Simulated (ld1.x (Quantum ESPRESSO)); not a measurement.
**How the radius of the p waves shapes a TM potential for No**

One potential is built and tested. Then the radius of the p waves is changed, to learn what it costs or gains.

The numbers are computed with ld1.x (Quantum ESPRESSO) 7.5 (PBE, scalar-relativistic, spin-unpolarised reference atom).

2 further runs of the same task are left out: 2 that didn't finish.

### 1 Settings

Typed settings, in words:

| Item | Value |
| --- | --- |
| element | nobelium (No, Z = 102) |
| type | norm-conserving Troullier–Martins (Kleinman–Bylander form) |
| frozen core | [Xe] 4f14 |
| valence charge | 34 |
| reference configuration | 5d10 5f14 6s2 6p6 7s2 7p0 |
| partial waves | 6s (bound): rc 1.95 bohr; 6p (bound): rc 1.44 bohr; 5d (bound): rc 0.85 bohr; 5f (bound): rc 1.55 bohr |
| occupied shells without a wave | 7s |
| local potential | all-electron potential smoothed inside 1.65 bohr (lloc = -1) |
| core correction | Bessel-smoothed model core inside 0.50 bohr |

The nodes and maxima of the atom's own shells, from an earlier all-electron run, set the scale for the radii.

All-electron outer shells of the reference configuration (PBE, scalar-relativistic, ld1.x):

```json
{"shell": "5p", "level (eV)": "-302.33", "outermost node (bohr)": "0.35", "outermost maximum (bohr)": "0.59"}
{"shell": "5d", "level (eV)": "-146.50", "outermost node (bohr)": "0.36", "outermost maximum (bohr)": "0.65"}
{"shell": "6s", "level (eV)": "-64.01", "outermost node (bohr)": "0.64", "outermost maximum (bohr)": "1.09"}
{"shell": "6p", "level (eV)": "-25.60", "outermost node (bohr)": "0.73", "outermost maximum (bohr)": "1.35"}
{"shell": "5f", "level (eV)": "-5.78", "outermost node (bohr)": "0.36", "outermost maximum (bohr)": "0.79"}
{"shell": "7s", "level (eV)": "-4.13", "outermost node (bohr)": "1.45", "outermost maximum (bohr)": "3.12"}
{"shell": "7p", "level (eV)": "-0.79", "outermost node (bohr)": "1.95", "outermost maximum (bohr)": "5.08"}
{"shell": "6d", "level (eV)": "-0.25", "outermost node (bohr)": "0.88", "outermost maximum (bohr)": "2.52"}
```

### 2 Generation of the first potential

No.in

```
 &input
   title='No', zed=102., rel=1, dft='PBE', iswitch=3,
   config='[Rn] 5f14 7s2 7p0',
   nld=4, rlderiv=2.15, eminld=-13.0, emaxld=5.0, deld=0.04
 /
 &inputp
   pseudotype=2, tm=.true., lloc=-1, rcloc=1.65,
   nlcc=.true., new_core_ps=.true., rcore=0.50,
   file_pseudopw='No.UPF', file_wfcaegen='ae.wfc', file_wfcncgen='nc.wfc', file_beta='beta', file_chi='chi'
 /
4
6S  1  0   2.00   0.00  1.95  1.95  0.0
6P  2  1   6.00   0.00  1.44  1.44  0.0
5D  3  2  10.00   0.00  0.85  0.85  0.0
5F  4  3  14.00   0.00  1.55  1.55  0.0
 &test
   configts(1)='5d10 5f14 6s2 6p6 7s2 7p0'
 /
```

Launch:

```
$ ld1.x < No.in > No.out
```

Output in No.out (without the banner and most projector matrices):

```text
     Program LD1 v.7.5
     --------------------------- All-electron run ----------------------------

     No
     scalar relativistic calculation

     atomic number is102.00
     dft =PBE   lsd =0 sic =0 latt =0  beta=0.20 tr2=1.0E-14
     Exchange-correlation= PBE
                           (   1   4   3   4   0   0   0)
     mesh =1299 r(mesh) =  99.48702 a.u. xmin = -7.00 dx = 0.01250
     1 Ry =  13.60569312 eV, c = 137.03599908

     n l     nl                  e(Ry)          e(Ha)          e(eV)
     1 0     1S 1( 2.00)    -11059.7188     -5529.8594   -150475.1394
     2 0     2S 1( 2.00)     -2154.5985     -1077.2992    -29314.8058
     2 1     2P 1( 6.00)     -1709.0790      -854.5395    -23253.2046
     3 0     3S 1( 2.00)      -560.9279      -280.4639     -7631.8128
     3 1     3P 1( 6.00)      -440.2763      -220.1382     -5990.2646
     4 0     4S 1( 2.00)      -150.8953       -75.4477     -2053.0357
     4 1     4P 1( 6.00)      -111.7415       -55.8708     -1520.3210
     3 2     3D 1(10.00)      -353.2913      -176.6456     -4806.7728
     5 0     5S 1( 2.00)       -34.8262       -17.4131      -473.8340
     5 1     5P 1( 6.00)       -22.2211       -11.1106      -302.3337
     4 2     4D 1(10.00)       -78.5862       -39.2931     -1069.2202
     6 0     6S 1( 2.00)        -4.7044        -2.3522       -64.0065
     5 2     5D 1(10.00)       -10.7678        -5.3839      -146.5039
     4 3     4F 1(14.00)       -45.4898       -22.7449      -618.9206
     6 1     6P 1( 6.00)        -1.8817        -0.9409       -25.6023
     5 3     5F 1(14.00)        -0.4247        -0.2124        -5.7784
     7 0     7S 1( 2.00)        -0.3034        -0.1517        -4.1275
     7 1     7P 1( 0.00)        -0.0579        -0.0290        -0.7883

     final scf error:  8.6E-15 reached in  35 iterations

     Etot =  -73184.975892 Ry,  -36592.487946 Ha, -995732.323202 eV

     Ekin =   91093.631665 Ry,   45546.815833 Ha, 1239391.997897 eV
     Encl = -189960.568515 Ry,  -94980.284257 Ha,-2584545.200684 eV
     Eh   =   26826.487200 Ry,   13413.243600 Ha,  364992.952417 eV
     Exc  =   -1144.526243 Ry,    -572.263121 Ha,  -15572.072832 eV

     normalization and overlap integrals

     s(1S/1S) =  1.000000  <r> =   0.0116  <r2> =    0.0002  r(max) =   0.0066
     s(2S/2S) =  1.000000  <r> =   0.0486  <r2> =    0.0028  r(max) =   0.0408
     s(2P/2P) =  1.000000  <r> =   0.0469  <r2> =    0.0027  r(max) =   0.0360
     s(3S/3S) =  1.000000  <r> =   0.1258  <r2> =    0.0182  r(max) =   0.1165
     s(3P/3P) =  1.000000  <r> =   0.1329  <r2> =    0.0205  r(max) =   0.1225
     s(4S/4S) =  1.000000  <r> =   0.2698  <r2> =    0.0821  r(max) =   0.2592
     s(4P/4P) =  1.000000  <r> =   0.2959  <r2> =    0.0994  r(max) =   0.2830
     s(3D/3D) =  1.000000  <r> =   0.1216  <r2> =    0.0173  r(max) =   0.1003
     s(5S/5S) =  1.000000  <r> =   0.5447  <r2> =    0.3316  r(max) =   0.5221
     s(5P/5P) =  1.000000  <r> =   0.6213  <r2> =    0.4332  r(max) =   0.5916
     s(4D/4D) =  1.000000  <r> =   0.3057  <r2> =    0.1073  r(max) =   0.2830
     s(6S/6S) =  1.000000  <r> =   1.2034  <r2> =    1.6211  r(max) =   1.0915
     s(5D/5D) =  1.000000  <r> =   0.7161  <r2> =    0.5824  r(max) =   0.6538
     s(4F/4F) =  1.000000  <r> =   0.2945  <r2> =    0.1006  r(max) =   0.2435
     s(6P/6P) =  1.000000  <r> =   1.5657  <r2> =    2.7793  r(max) =   1.3499
     s(5F/5F) =  1.000000  <r> =   1.0593  <r2> =    1.4094  r(max) =   0.7886
     s(7S/7S) =  1.000000  <r> =   3.7624  <r2> =   16.2039  r(max) =   3.1190
     s(7P/7P) =  1.000000  <r> =   6.4146  <r2> =   48.0943  r(max) =   5.0786

     ------------------------ End of All-electron run ------------------------

     --------------------- Generating NC pseudopotential ---------------------

      Generating local potential from pseudized AE potential:
      Matching radius rcloc =   1.6500

      Local pseudo, rcloc= 1.649 Estimated cut-off energy=     9.35 Ry

      Computing core charge for nlcc:

       r > 0.50 : true rho core
      Core charge pseudized with two Bessel functions
      Integrated core pseudo-charge :  33.47

      Wfc   6S  rcut= 1.964  Using Troullier-Martins method

      Wfc   6P  rcut= 1.455  Using Troullier-Martins method

      Wfc   5D  rcut= 0.839  Using Troullier-Martins method

      Wfc   5F  rcut= 1.568  Using Troullier-Martins method

     ------------------- End of pseudopotential generation -------------------

     [... the all-electron block is printed once more ...]


     Computing logarithmic derivative in   2.15717

       Warning: n=3, l=2 expected 0 nodes, found 1
       Setting wfc to zero for this iteration
       (This warning will only be printed once per wavefunction)

       Warning: n=4, l=3 expected 0 nodes, found 1
       Setting wfc to zero for this iteration
       (This warning will only be printed once per wavefunction)

       Warning: n=1, l=0 expected 0 nodes, found 1
       Setting wfc to zero for this iteration
       (This warning will only be printed once per wavefunction)

       Warning: n=3, l=1 expected 1 nodes, found 0
       Setting wfc to zero for this iteration
       (This warning will only be printed once per wavefunction)

     Computing logarithmic derivative in   2.15717
     Computing the partial wave expansion
     R is outside the sphere for l=    0 j= 0.00
     R is outside the sphere for l=    1 j= 0.00
     R is outside the sphere for l=    2 j= 0.00
     R is outside the sphere for l=    3 j= 0.00

     ---------------------- Testing the pseudopotential ----------------------

     No
     scalar relativistic calculation

     atomic number is102.00   valence charge is 34.00
     dft =PBE   lsd =0 sic =0 latt =0  beta=0.20 tr2=1.0E-14
     mesh =1299 r(mesh) =  99.48702 xmin = -7.00 dx = 0.01250

     n l     nl             e AE (Ry)        e PS (Ry)    De AE-PS (Ry)
     3 2     5D   1(10.00)      -10.76784      -10.76508       -0.00276
     4 3     5F   1(14.00)       -0.42470       -0.42181       -0.00290
     1 0     6S   1( 2.00)       -4.70439       -4.70146       -0.00293
     2 1     6P   1( 6.00)       -1.88174       -1.87905       -0.00268
     2 0     7S   1( 2.00)       -0.30336       -0.39704        0.09368  !
     3 1     7P   1( 0.00)       -0.05794       -0.05794        0.00000

     eps = 7.2E-16  iter = 23

     Etot =  -73184.975892 Ry,  -36592.487946 Ha, -995732.323202 eV
     Etotps = -1225.869498 Ry,    -612.934749 Ha,  -16678.804196 eV

     Ekin =     499.571155 Ry,     249.785578 Ha,    6797.011834 eV
     Encl =   -2135.576635 Ry,   -1067.788318 Ha,  -29056.000341 eV
     Ehrt =     934.773271 Ry,     467.386636 Ha,   12718.238266 eV
     Ecxc =    -257.532034 Ry,    -128.766017 Ha,   -3503.901824 eV
     (Ecc =    -171.588627 Ry,     -85.794314 Ha,   -2334.582206 eV)
     Epseu=    -267.105255 Ry,    -133.552628 Ha,   -3634.152132 eV

     ---------------------- End of pseudopotential test ----------------------
```

Wall time 3.6 s (1 thread, shared host). (Generation and the later configuration tests together.)

Partial waves on a coarse radial grid (AE all-electron, PS pseudo):

```
r (bohr)    6p AE   6p PS    5f AE   5f PS
   0.098  -0.2384  0.0051  -0.2666  0.0019
   0.195   0.2713  0.0207  -0.5630  0.0277
   0.292   0.1841  0.0480  -0.3131  0.1198
   0.390  -0.2577  0.0895   0.1694  0.3062
   0.488  -0.4799  0.1477   0.5979  0.5642
   0.585  -0.4067  0.2243   0.8766  0.8248
   0.682  -0.1607  0.3212   1.0170  1.0203
   0.780   0.1389  0.4378   1.0573  1.1139
   0.878   0.4139  0.5660   1.0342  1.1090
   0.975   0.6299  0.6920   0.9772  1.0402
   1.072   0.7829  0.8018   0.9040  0.9436
   1.170   0.8795  0.8830   0.8247  0.8433
   1.268   0.9280  0.9283   0.7463  0.7523
   1.365   0.9392  0.9392   0.6727  0.6738
   1.463   0.9234  0.9234   0.6042  0.6042
   1.560   0.8890  0.8890   0.5425  0.5425
   1.658   0.8419  0.8419   0.4863  0.4863
   1.755   0.7879  0.7879   0.4365  0.4365
   1.852   0.7302  0.7302   0.3922  0.3922
   1.950   0.6709  0.6709   0.3523  0.3523
   2.047   0.6130  0.6130   0.3172  0.3172
   2.145   0.5567  0.5567   0.2856  0.2856
   2.242   0.5038  0.5038   0.2579  0.2579
   2.340   0.4539  0.4539   0.2329  0.2329
   2.438   0.4077  0.4077   0.2107  0.2107
   2.535   0.3657  0.3657   0.1911  0.1911
```

### 3 Transferability test

No.test.in

```
 &input
   title='No', zed=102., rel=1, dft='PBE', iswitch=2,
   config='[Rn] 5f14 7s2 7p0'
 /
 &test
   file_pseudo='No.UPF', nconf=8,
   configts(1)='5d10 5f14 6s2 6p6 7s2 7p0',
   configts(2)='5d10 5f14 6s2 6p6 7s1 7p0',
   configts(3)='5d10 5f14 6s2 6p6 7s0 7p0',
   configts(4)='5d10 5f13 6s2 6p6 7s0 7p0',
   configts(5)='5d10 5f14 6s2 6p6 7s1 7p1',
   configts(6)='5d10 5f13 6s2 6p6 7s2 7p0',
   configts(7)='5d10 5f12 6s2 6p6 7s0 7p0',
   configts(8)='5d10 5f14 6s2 6p6 7s0 7p1'
 /
```

Launch:

```
$ ld1.x < No.test.in > No.test.out
```

No.test.out, the pseudopotential blocks, each with the warnings that came before it:

```text
     Warning: n=1, l=0 expected 0 nodes, found 1
     Warning: n=3, l=1 expected 1 nodes, found 0
     Warning: n=3, l=2 expected 0 nodes, found 1
     Warning: n=4, l=3 expected 0 nodes, found 1
     ---------------------- Testing the pseudopotential ----------------------

     No
     scalar relativistic calculation

     atomic number is102.00   valence charge is 34.00
     dft =PBE   lsd =0 sic =0 latt =0  beta=0.20 tr2=1.0E-14
     mesh =1299 r(mesh) =  99.48702 xmin = -7.00 dx = 0.01250

     n l     nl             e AE (Ry)        e PS (Ry)    De AE-PS (Ry)
     3 2     5D   1(10.00)      -10.76784      -10.76508       -0.00276
     4 3     5F   1(14.00)       -0.42470       -0.42181       -0.00290
     1 0     6S   1( 2.00)       -4.70439       -4.70146       -0.00293
     2 1     6P   1( 6.00)       -1.88174       -1.87905       -0.00268
     2 0     7S   1( 2.00)       -0.30336       -0.39704        0.09368  !
     3 1     7P   1( 0.00)       -0.05794       -0.05794        0.00000

     eps = 9.7E-16  iter = 23

     Etot =  -73184.975892 Ry,  -36592.487946 Ha, -995732.323202 eV
     Etotps = -1225.869498 Ry,    -612.934749 Ha,  -16678.804195 eV

     Ekin =     499.571156 Ry,     249.785578 Ha,    6797.011835 eV
     Encl =   -2135.576635 Ry,   -1067.788318 Ha,  -29056.000340 eV
     Ehrt =     934.773271 Ry,     467.386636 Ha,   12718.238266 eV
     Ecxc =    -257.532034 Ry,    -128.766017 Ha,   -3503.901824 eV
     (Ecc =    -171.588627 Ry,     -85.794314 Ha,   -2334.582206 eV)
     Epseu=    -267.105255 Ry,    -133.552628 Ha,   -3634.152132 eV

     ---------------------- End of pseudopotential test ----------------------

     Warning: n=2, l=0 expected 1 nodes, found 2
     ---------------------- Testing the pseudopotential ----------------------

     No
     [...]
     n l     nl             e AE (Ry)        e PS (Ry)    De AE-PS (Ry)
     3 2     5D   1(10.00)      -11.28310      -11.39129        0.10819  !
     4 3     5F   1(14.00)       -0.94099       -1.03117        0.09018  !
     1 0     6S   1( 2.00)       -5.22372       -5.31249        0.08877  !
     2 1     6P   1( 6.00)       -2.39935       -2.47598        0.07663  !
     2 0     7S   1( 1.00)       -0.71975       -0.91833        0.19857  !
     3 1     7P   1( 0.00)       -0.37899       -0.37899        0.00000

     eps = 8.9E-15  iter = 25

     Etot =  -73184.469915 Ry,  -36592.234958 Ha, -995725.439035 eV
     Etotps = -1225.220210 Ry,    -612.610105 Ha,  -16669.970192 eV
     dEtot_ae =       0.505977 Ry
     dEtot_ps =       0.649287 Ry,   Delta E=      -0.143310 Ry

     [...]
     ---------------------- End of pseudopotential test ----------------------

     ---------------------- Testing the pseudopotential ----------------------

     No
     [...]
     n l     nl             e AE (Ry)        e PS (Ry)    De AE-PS (Ry)
     3 2     5D   1(10.00)      -11.87972      -12.19153        0.31182  !
     4 3     5F   1(14.00)       -1.53817       -1.78230        0.24413  !
     1 0     6S   1( 2.00)       -5.82529       -6.06398        0.23870  !
     2 1     6P   1( 6.00)       -2.99536       -3.18682        0.19146  !
     2 0     7S   1( 0.00)       -1.18769       -1.54400        0.35631  !
     3 1     7P   1( 0.00)       -0.74325       -0.22782       -0.51543  !

     eps = 6.3E-17  iter = 14

     Etot =  -73183.518782 Ry,  -36591.759391 Ha, -995712.498206 eV
     Etotps = -1223.990880 Ry,    -611.995440 Ha,  -16653.244292 eV
     dEtot_ae =       1.457110 Ry
     dEtot_ps =       1.878618 Ry,   Delta E=      -0.421508 Ry

     [...]
     ---------------------- End of pseudopotential test ----------------------

     ---------------------- Testing the pseudopotential ----------------------

     No
     [...]
     n l     nl             e AE (Ry)        e PS (Ry)    De AE-PS (Ry)
     3 2     5D   1(10.00)      -13.11057      -13.45862        0.34804  !
     4 3     5F   1(13.00)       -2.69602       -2.97063        0.27462  !
     1 0     6S   1( 2.00)       -6.94164       -7.22182        0.28018  !
     2 1     6P   1( 6.00)       -4.01448       -4.22834        0.21386  !
     2 0     7S   1( 0.00)       -1.85494       -2.41142        0.55648  !
     3 1     7P   1( 0.00)       -1.27734       -0.74356       -0.53378  !

     eps = 8.9E-15  iter = 13

     Etot =  -73181.408509 Ry,  -36590.704255 Ha, -995683.786483 eV
     Etotps = -1221.623724 Ry,    -610.811862 Ha,  -16621.037502 eV
     dEtot_ae =       3.567383 Ry
     dEtot_ps =       4.245774 Ry,   Delta E=      -0.678391 Ry

     [...]
     ---------------------- End of pseudopotential test ----------------------

     BEWARE! Errors in PS-KS equations
     ---------------------- Testing the pseudopotential ----------------------

     No
     [...]
     n l     nl             e AE (Ry)        e PS (Ry)    De AE-PS (Ry)
     3 2     5D   1(10.00)      -10.91981      -11.39129        0.47148  !
     4 3     5F   1(14.00)       -0.57762       -1.03117        0.45355  !
     1 0     6S   1( 2.00)       -4.86002       -5.31249        0.45247  !
     2 1     6P   1( 6.00)       -2.03583       -2.47598        0.44015  !
     2 0     7S   1( 1.00)       -0.39548       -0.91833        0.52285  !
     3 1     7P   1( 1.00)       -0.12073       -0.12073        0.00000

     eps = 3.4E-15  iter = 19

     Etot =  -73184.715926 Ry,  -36592.357963 Ha, -995728.786185 eV
     Etotps = -1225.340940 Ry,    -612.670470 Ha,  -16671.612797 eV
     dEtot_ae =       0.259966 Ry
     dEtot_ps =       0.528558 Ry,   Delta E=      -0.268592 Ry

     [...]
     ---------------------- End of pseudopotential test ----------------------

     Warning: n=2, l=1 expected 0 nodes, found 1
     ---------------------- Testing the pseudopotential ----------------------

     No
     [...]
     n l     nl             e AE (Ry)        e PS (Ry)    De AE-PS (Ry)
     3 2     5D   1(10.00)      -11.81406      -11.69500       -0.11906  !
     4 3     5F   1(13.00)       -1.40270       -1.32825       -0.07445  !
     1 0     6S   1( 2.00)       -5.64450       -5.58815       -0.05636  !
     2 1     6P   1( 6.00)       -2.73493       -2.70127       -0.03366  !
     2 0     7S   1( 2.00)       -0.83294       -1.01094        0.17800  !
     3 1     7P   1( 0.00)       -0.43645       -0.13093       -0.30551  !

     eps = 6.1E-15  iter = 54

     Etot =  -73184.073536 Ry,  -36592.036768 Ha, -995720.046016 eV
     Etotps = -1225.005339 Ry,    -612.502669 Ha,  -16667.046713 eV
     dEtot_ae =       0.902357 Ry
     dEtot_ps =       0.864159 Ry,   Delta E=       0.038197 Ry

     [...]
     ---------------------- End of pseudopotential test ----------------------

     ---------------------- Testing the pseudopotential ----------------------

     No
     [...]
     n l     nl             e AE (Ry)        e PS (Ry)    De AE-PS (Ry)
     3 2     5D   1(10.00)      -14.46470      -14.83423        0.36952  !
     4 3     5F   1(12.00)       -3.96652       -4.25865        0.29213  !
     1 0     6S   1( 2.00)       -8.14876       -8.46726        0.31850  !
     2 1     6P   1( 6.00)       -5.11227       -5.34171        0.22944  !
     2 0     7S   1( 0.00)       -2.58867       -2.58867        0.00000
     3 1     7P   1( 0.00)       -1.88596       -1.14043       -0.74553  !

     eps = 9.7E-15  iter = 14

     Etot =  -73178.081891 Ry,  -36589.040945 Ha, -995638.525536 eV
     Etotps = -1218.016490 Ry,    -609.008245 Ha,  -16571.958587 eV
     dEtot_ae =       6.894001 Ry
     dEtot_ps =       7.853007 Ry,   Delta E=      -0.959006 Ry

     [...]
     ---------------------- End of pseudopotential test ----------------------

     BEWARE! Errors in PS-KS equations
     ---------------------- Testing the pseudopotential ----------------------

     No
     [...]
     n l     nl             e AE (Ry)        e PS (Ry)    De AE-PS (Ry)
     3 2     5D   1(10.00)      -11.42443       -3.73203       -7.69240  !
     4 3     5F   1(14.00)       -1.08296       -0.18580       -0.89715  !
     1 0     6S   1( 2.00)       -5.36868       -1.20093       -4.16776  !
     2 1     6P   1( 6.00)       -2.54119       -1.33202       -1.20917  !
     2 0     7S   1( 0.00)       -0.80572       -0.80572        0.00000
     3 1     7P   1( 1.00)       -0.45101       -0.00000       -0.45101  !

     eps = 7.7E-15  iter = 89

     Etot =  -73184.122122 Ry,  -36592.061061 Ha, -995720.707073 eV
     Etotps =  -221.904120 Ry,    -110.952060 Ha,   -3019.159354 eV
     dEtot_ae =       0.853770 Ry
     dEtot_ps =    1003.965378 Ry,   Delta E=   -1003.111608 Ry

     [...]
     ---------------------- End of pseudopotential test ----------------------
```

2 tests gave no usable energy difference (5d10 5f14 6s2 6p6 7s1 7p1; 5d10 5f14 6s2 6p6 7s0 7p1).

Energies count from the reference configuration 5d10 5f14 6s2 6p6 7s2 7p0; the error is all-electron less pseudo. A star marks tests that logged a warning.

| valence configuration | charge | ΔE all-electron (eV) | error AE − PS (meV) |
| --- | --- | --- | --- |
| 5d10 5f14 6s2 6p6 7s1 7p0 * | +1 | 6.884 | -1950 |
| 5d10 5f14 6s2 6p6 7s0 7p0 | +2 | 19.825 | -5735 |
| 5d10 5f13 6s2 6p6 7s0 7p0 | +3 | 48.537 | -9230 |
| 5d10 5f13 6s2 6p6 7s2 7p0 * | +1 | 12.277 | +520 |
| 5d10 5f12 6s2 6p6 7s0 7p0 | +4 | 93.798 | -13048 |

### 4 Does it scatter like the atom?

Taken from the files of the generation run. The phase is arctan(r·u′/u) with u = r·R, unwrapped, with energies in Ry. A pole is an energy at which the radial function vanishes at the test radius. The pseudo phase is shifted by a multiple of π to meet the all-electron one at the reference energy. Levels narrower than the energy grid can be missing from the poles. n/a: a narrow level or a reset projector energy made the automatic matching unsafe. The last column is the largest difference on the grid between −1 and +1 Ry.

| channel | radius (bohr) | reference (Ry) | poles AE | poles PS | window around the reference with phases within 0.05 rad (Ry) | largest difference near zero (rad) |
| --- | --- | --- | --- | --- | --- | --- |
| s | 2.16 | -4.70 | -4.39 | -4.39, 1.07 | below -1.3 | 2.126 |
| p | 2.16 | -1.88 | -0.82 | -0.82 | below 2.6 | 0.007 |
| d | 2.16 | -10.77 | 3.18 | 3.99 | n/a | n/a |
| f | 2.16 | -0.42 | -0.20 | -0.20 | below 2.6 | 0.029 |

Phases (rad) along the scan:

```
E (Ry)    s AE    s PS    p AE    p PS
-13.00   1.430   1.430   1.434   1.434
-12.04   1.423   1.423   1.427   1.427
-11.08   1.415   1.415   1.420   1.420
-10.12   1.405   1.405   1.411   1.411
 -9.16   1.392   1.392   1.401   1.401
 -8.20   1.375   1.375   1.388   1.388
 -7.24   1.349   1.349   1.371   1.371
 -6.28   1.298   1.297   1.349   1.348
 -5.32   1.050   1.049   1.314   1.314
 -4.36  -1.583  -1.583   1.253   1.253
 -3.40  -1.734  -1.738   1.102   1.101
 -2.44  -1.803  -1.814   0.107   0.112
 -1.48  -1.876  -1.912  -1.403  -1.402
 -0.52  -1.992  -2.175  -1.613  -1.615
  0.44  -2.242  -4.142  -1.708  -1.712
  1.40  -2.993  -4.833  -1.789  -1.801
  2.36  -4.021  -5.175  -1.898  -1.932
  3.32  -4.392  -6.236  -2.111  -2.254
  4.28  -4.538  -7.341  -2.753  -3.441
```

[end of part 1 of 2]
